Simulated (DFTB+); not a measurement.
# A workflow on TiN4H8 (Ti(NH2)4), part 2 of 3

DFTB+ 25.1.

**3. A single-point energy at GFN1-xTB (run 2)**

dftb_in.hsd reads:

```
Geometry = {
  TypeNames = {
    "Ti" "N" "H"
  }
  TypesAndCoordinates [Angstrom] = {
    1 0.001880 0.000080 0.002850
    2 0.089500 -0.012880 1.872560
    3 0.133490 -0.878570 2.415130
    3 -0.339500 0.704270 2.458320
    2 1.741450 -0.080320 -0.683000
    3 2.580300 -0.029820 -0.104060
    3 1.979340 0.262430 -1.616170
    2 -0.861630 1.568560 -0.546360
    3 -0.355820 2.443270 -0.700610
    3 -1.684980 1.570420 -1.149380
    2 -0.965740 -1.470720 -0.632780
    3 -0.548600 -2.221210 -1.184380
    3 -1.769710 -1.855500 -0.132110
  }
}

Hamiltonian = xTB {
  Method = "GFN1-xTB"
  MaxSCCIterations = 100
  Mixer = Anderson {}
  Filling = Fermi {
    Temperature [K] = 300
  }
}

Options = {
  WriteResultsTag = Yes
}

ParserOptions = {
  ParserVersion = 14
}
```

Run with:

```
$ dftb+ > output.log
```

Output:

```text
|  DFTB+ development version (commit: a23bfb2)

Reading input file 'dftb_in.hsd'
Parser version: 14

--------------------------------------------------------------------------------

Processed input in HSD format written to 'dftb_pin.hsd'

Starting initialization...
--------------------------------------------------------------------------------
OpenMP threads:              1
Chosen random seed:          10001642
Current stacksize:           unlimited
Mode:                        Static calculation
Self consistent charges:     Yes
SCC-tolerance:                 0.100000E-04
Max. scc iterations:                    100
Shell resolved Hubbard:      Yes
Spin polarisation:           No
Nr. of up electrons:            16.000000
Nr. of down electrons:          16.000000
Periodic boundaries:         No
Electronic solver:           Relatively robust
Mixer:                       Anderson mixer
Mixing parameter:                  0.050000
Nr. of chrg. vectors to mix:              4
Max. SCC-cycles:                        100
tblite library version:      0.3.0
-> parametrization:          GFN1-xTB
-> repulsion:                Yes
-> dispersion:               Yes
-> halogen bonding:          Yes
-> electrostatics:           Yes
   -> isotropic:             Yes
   -> anisotropic:           No
   -> third-order:           Yes
Electronic temperature:              0.950045E-03 H      0.258520E-01 eV
Initial charges:             Set automatically (system chrg:   0.000E+00)
Included shells:            Ti:  d, s, p
                             N:  s, p
                             H:  s, s2
Extra options:
                             Mulliken analysis

--------------------------------------------------------------------------------

***  Geometry step: 0

 iSCC Total electronic   Diff electronic      SCC error
    1   -0.16793597E+02    0.00000000E+00    0.17628343E+01
    2   -0.16899951E+02   -0.16793597E+02    0.17353207E+01
    3   -0.36560799E+02   -0.10635438E+00    0.81714776E+01
    4   -0.18266212E+02   -0.19660849E+02    0.12698442E+01
    5   -0.37738477E+02    0.18294588E+02    0.82442485E+01
    6   -0.17748806E+02   -0.19472265E+02    0.13115419E+01
    7   -0.18303949E+02    0.19989670E+02    0.89501630E+00
    8   -0.18520654E+02   -0.55514246E+00    0.51838565E+00
    9   -0.18501235E+02   -0.21670560E+00    0.54390350E+00
   10   -0.18572101E+02    0.19419244E-01    0.18440627E+00
   11   -0.18557760E+02   -0.70865562E-01    0.29116002E+00
   12   -0.18578663E+02    0.14340295E-01    0.66040482E-01
   13   -0.18580275E+02   -0.20903089E-01    0.10374490E-01
   14   -0.18580270E+02   -0.16111046E-02    0.10970396E-01
   15   -0.18580276E+02    0.48923434E-05    0.71367367E-02
   16   -0.18580277E+02   -0.67289413E-05    0.70069187E-02
   17   -0.18580277E+02   -0.96398326E-06    0.59082526E-02
   18   -0.18580277E+02   -0.50000338E-07    0.52732475E-02
   19   -0.18580276E+02    0.11236633E-06    0.42528895E-02
   20   -0.18580277E+02    0.82771843E-06    0.40200285E-02
   21   -0.18580277E+02   -0.22528188E-06    0.20960509E-02
   22   -0.18580277E+02   -0.22298372E-06    0.11848782E-02
   23   -0.18580277E+02   -0.24284263E-06    0.89517425E-03
   24   -0.18580277E+02   -0.15594379E-06    0.10735486E-02
   25   -0.18580277E+02   -0.13803839E-06    0.98470905E-03
   26   -0.18580277E+02    0.38697721E-08    0.98867527E-03
   27   -0.18580277E+02    0.92137491E-07    0.87080431E-03
   28   -0.18580278E+02   -0.12925051E-06    0.81321253E-03
   29   -0.18580278E+02   -0.32014338E-07    0.77569502E-03
   30   -0.18580278E+02   -0.13918310E-07    0.78348477E-03
   31   -0.18580278E+02    0.43215955E-08    0.68732272E-03
   32   -0.18580278E+02   -0.68217183E-08    0.56009543E-03
   33   -0.18580278E+02    0.28757619E-08    0.43084206E-03
   34   -0.18580278E+02    0.22672669E-07    0.24098411E-03
   35   -0.18580278E+02   -0.20383737E-07    0.15603361E-03
   36   -0.18580278E+02   -0.20831621E-08    0.12017940E-03
   37   -0.18580278E+02    0.15846560E-08    0.13390353E-03
   38   -0.18580278E+02    0.22824729E-08    0.13752078E-03
   39   -0.18580278E+02   -0.43358455E-08    0.10127655E-03
   40   -0.18580278E+02   -0.52059299E-08    0.10495681E-03
   41   -0.18580278E+02   -0.38519232E-09    0.12253784E-03
   42   -0.18580278E+02    0.16834889E-09    0.12716234E-03
   43   -0.18580278E+02   -0.74136608E-09    0.11652183E-03
   44   -0.18580278E+02   -0.32223824E-09    0.10065888E-03
   45   -0.18580278E+02    0.20526159E-09    0.83650352E-04
   46   -0.18580278E+02   -0.36530778E-09    0.72136125E-04
   47   -0.18580278E+02   -0.48387960E-11    0.51927004E-04
   48   -0.18580278E+02    0.19211299E-09    0.44501931E-04
   49   -0.18580278E+02    0.11231904E-09    0.29766773E-04
   50   -0.18580278E+02   -0.15070967E-09    0.28963105E-04
   51   -0.18580278E+02   -0.69594108E-10    0.14774695E-04
   52   -0.18580278E+02   -0.68773431E-10    0.13728920E-04
   53   -0.18580278E+02   -0.20136781E-10    0.12565457E-04
   54   -0.18580278E+02   -0.78053120E-11    0.11978451E-04
   55   -0.18580278E+02   -0.14747314E-10    0.12140439E-04
   56   -0.18580278E+02    0.22321700E-10    0.10271497E-04
   57   -0.18580278E+02   -0.18129498E-10    0.85692751E-05

Total Energy:                      -18.4128112019 H         -501.0381 eV
Extrapolated to 0K:                -18.4128112019 H         -501.0381 eV
Total Mermin free energy:          -18.4128112019 H         -501.0381 eV
Force related energy:              -18.4128112019 H         -501.0381 eV

--------------------------------------------------------------------------------
--------------------------------------------------------------------------------
SCC                                    +       0.09 ( 93.1%)       0.12 ( 95.4%)
--------------------------------------------------------------------------------
Missing                                +       0.01 (  6.9%)       0.01 (  4.6%)
Total                                  =       0.09 (100.0%)       0.13 (100.0%)
--------------------------------------------------------------------------------
```

detailed.out:

```text
Fermi distribution function

Calculation with static geometry

********************************************************************************
 iSCC Total electronic   Diff electronic      SCC error
   57   -0.18580278E+02   -0.18129498E-10    0.85692751E-05
********************************************************************************

 Total charge:    -0.00000000

 Atomic gross charges (e)
 Atom           Charge
    1       0.58577417
    2      -0.57442942
    3       0.21301728
    4       0.21530650
    5      -0.57489043
    6       0.21537990
    7       0.21315844
    8      -0.57489284
    9       0.21305085
   10       0.21513263
   11      -0.57503750
   12       0.21525803
   13       0.21317238

Nr. of electrons (up):     32.00000000
Atom populations (up)
 Atom       Population
    1       3.41422583
    2       5.57442942
    3       0.78698272
    4       0.78469350
    5       5.57489043
    6       0.78462010
    7       0.78684156
    8       5.57489284
    9       0.78694915
   10       0.78486737
   11       5.57503750
   12       0.78474197
   13       0.78682762

l-shell populations (up)
 Atom Sh.   l       Population
    1   1   2       1.65118461
    1   2   0       0.90544212
    1   3   1       0.85759910
    2   1   0       1.39773371
    2   2   1       4.17669571
    3   1   0       0.76616699
    3   2   0       0.02081573
    4   1   0       0.76362824
    4   2   0       0.02106525
    5   1   0       1.39747001
    5   2   1       4.17742041
    6   1   0       0.76368150
    6   2   0       0.02093860
    7   1   0       0.76610553
    7   2   0       0.02073603
    8   1   0       1.39798546
    8   2   1       4.17690737
    9   1   0       0.76604869
    9   2   0       0.02090046
   10   1   0       0.76381933
   10   2   0       0.02104804
   11   1   0       1.39776117
   11   2   1       4.17727634
   12   1   0       0.76377638
   12   2   0       0.02096559
   13   1   0       0.76606805
   13   2   0       0.02075956

Orbital populations (up)
 Atom Sh.   l   m       Population  Label
    1   1   2  -2       0.37625706  d_xy
    1   1   2  -1       0.32699727  d_yz
    1   1   2   0       0.27589448  d_z2
    1   1   2   1       0.31097186  d_xz
    1   1   2   2       0.36106394  d_x2-y2
    1   2   0   0       0.90544212  s
    1   3   1  -1       0.27914758  p_y
    1   3   1   0       0.28510127  p_z
    1   3   1   1       0.29335024  p_x
    2   1   0   0       1.39773371  s
    2   2   1  -1       1.16279364  p_y
    2   2   1   0       1.37077300  p_z
    2   2   1   1       1.64312907  p_x
    3   1   0   0       0.76616699  s
    3   2   0   0       0.02081573  s2
    4   1   0   0       0.76362824  s
    4   2   0   0       0.02106525  s2
    5   1   0   0       1.39747001  s
    5   2   1  -1       1.67293881  p_y
    5   2   1   0       1.17191513  p_z
    5   2   1   1       1.33256647  p_x
    6   1   0   0       0.76368150  s
    6   2   0   0       0.02093860  s2
    7   1   0   0       0.76610553  s
    7   2   0   0       0.02073603  s2
    8   1   0   0       1.39798546  s
    8   2   1  -1       1.32049877  p_y
    8   2   1   0       1.57756110  p_z
    8   2   1   1       1.27884750  p_x
    9   1   0   0       0.76604869  s
    9   2   0   0       0.02090046  s2
   10   1   0   0       0.76381933  s
   10   2   0   0       0.02104804  s2
   11   1   0   0       1.39776117  s
   11   2   1  -1       1.40541532  p_y
   11   2   1   0       1.45264615  p_z
   11   2   1   1       1.31921487  p_x
   12   1   0   0       0.76377638  s
   12   2   0   0       0.02096559  s2
   13   1   0   0       0.76606805  s
   13   2   0   0       0.02075956  s2

Fermi level:                        -0.3434976551 H           -9.3470 eV
Band energy:                       -16.9175041710 H         -460.3487 eV
TS:                                  0.0000000000 H            0.0000 eV
Band free energy (E-TS):           -16.9175041710 H         -460.3487 eV
Extrapolated E(0K):                -16.9175041710 H         -460.3487 eV
Input / Output electrons (q):     32.0000000000     32.0000000000

Energy H0:                         -18.7211550281 H         -509.4285 eV
Energy SCC:                          0.1408774842 H            3.8335 eV
Total Electronic energy:           -18.5802775440 H         -505.5951 eV
Repulsive energy:                    0.1719348492 H            4.6786 eV
Halogen correction energy:           0.0000000000 H            0.0000 eV
Total energy:                      -18.4128112019 H         -501.0381 eV
Extrapolated to 0:                 -18.4128112019 H         -501.0381 eV
Total Mermin free energy:          -18.4128112019 H         -501.0381 eV
Force related energy:              -18.4128112019 H         -501.0381 eV

Non-constrained calculation

SCC converged

Dipole moment:   -0.00979501   -0.01178701   -0.02585819 au
Dipole moment:   -0.02489644   -0.02995961   -0.06572498 Debye
```

It wrote band.out:

```text
 KPT            1  SPIN            1  KWEIGHT    1.0000000000000000     
     1    -22.0590  2.00000
     2    -19.5807  2.00000
     3    -19.5798  2.00000
     4    -19.5602  2.00000
     5    -14.2566  2.00000
     6    -14.2146  2.00000
     7    -14.2136  2.00000
     8    -14.1266  2.00000
     9    -13.9344  2.00000
    10    -12.1896  2.00000
    11    -12.1880  2.00000
    12    -12.0502  2.00000
    13    -10.6725  2.00000
    14    -10.5272  2.00000
    15    -10.5118  2.00000
    16    -10.5095  2.00000
    17     -8.1846  0.00000
    18     -8.0033  0.00000
    19     -7.0719  0.00000
    20     -7.0637  0.00000
    21     -7.0588  0.00000
    22     -3.2829  0.00000
    23     -2.6894  0.00000
    24     -2.5440  0.00000
    25     -2.5421  0.00000
    26     -1.2376  0.00000
    27     -1.0580  0.00000
    28     -1.0540  0.00000
    29     -0.9165  0.00000
    30      6.9881  0.00000
    31      6.9963  0.00000
    32      7.3116  0.00000
    33      7.6446  0.00000
    34     11.3163  0.00000
    35     11.6713  0.00000
    36     11.7001  0.00000
    37     13.6718  0.00000
    38     13.9455  0.00000
    39     13.9504  0.00000
    40     14.7462  0.00000
    41     20.4279  0.00000
```

Wall time 0.18 s (1 thread of Intel Xeon at 2.70GHz, shared host).

(Continued in part 3 of 3.)
